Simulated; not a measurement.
Consider vertical energies of changing the electron count of C2H3ClSSi, SMILES C=C1S[SiH]1Cl (the DFT code, driven from Python).

`c2h3clssi.py`:
```python
'''Removing and adding an electron on C2H3ClSSi at fixed geometry.'''

import logging
import sys

import dft as az
from ase import Atoms

logging.basicConfig(stream=sys.stdout, format='%(name)s: %(message)s')
log = logging.getLogger('calc')
log.setLevel(logging.INFO)


def energy(molecule, charge=0, unpaired=0):
    calc = (
        molecule.calculation()
        .basis(gaussian='def2-SVPD')
        .functional('pbe')
    )
    if charge:
        calc = calc.charge(charge)
    if unpaired:
        calc = calc.spin('collinear', total=unpaired)
    return calc.run(threads=1, pin='off').report['free_energy_ev']


def main() -> None:
    atoms = Atoms(['C', 'C', 'S', 'Si', 'Cl', 'H', 'H', 'H'], positions=[
        (1.0784, 0.8954, 0.6724),
        (0.3118, -0.0754, 0.1848),
        (0.7923, -1.6008, -0.1832),
        (-1.2164, -0.4209, -0.3016),
        (-1.4748, -0.09, -2.322),
        (0.5943, 1.9317, 0.8514),
        (2.1186, 0.8306, 0.8713),
        (-2.1121, -1.5276, 0.1711),
    ])
    c2h3clssi = az.Crystal.molecule_from_ase(atoms)

    # total-energy differences at one geometry
    parent = energy(c2h3clssi, 0, 0)
    cation = energy(c2h3clssi, 1, 1)
    log.info(f'E(N)   = {parent:.5f} eV')
    log.info(f'E(N-1) = {cation:.5f} eV  (1 unpaired)')
    log.info(f'vertical ionisation energy {cation - parent:.3f} eV')
    anion = energy(c2h3clssi, -1, 1)
    log.info(f'E(N+1) = {anion:.5f} eV  (1 unpaired)')
    log.info(f'vertical electron affinity {parent - anion:.3f} eV' + ('' if anion < parent else ' (unbound in this basis)'))
    log.info(f'fundamental gap IP - EA = {cation + anion - 2 * parent:.3f} eV')


if __name__ == '__main__':
    main()
```

What does it cost to change the electron count at this fixed geometry?

At this unrelaxed geometry removing an electron costs 8.20 eV and adding one releases 0.96 eV.

What the script printed:

```console
$ python c2h3clssi.py
calc: E(N)   = -33329.94348 eV
calc: E(N-1) = -33321.74277 eV  (1 unpaired)
calc: vertical ionisation energy 8.201 eV
calc: E(N+1) = -33330.90071 eV  (1 unpaired)
calc: vertical electron affinity 0.957 eV
calc: fundamental gap IP - EA = 7.243 eV
```

Total energies depend on the basis set; only differences at equal settings carry meaning. The geometry is a force-field or estimated start, not a minimum of this method, and the basis set is short of its limit. All parts are taken at fixed geometry, without zero-point energy. At an unrelaxed start these energies can be a whole eV from those at the minimum, and a small affinity can change sign. Timing: 28 s on 1 thread of Arm Neoverse V2, with other jobs on the host, peak memory 0.33 GiB.
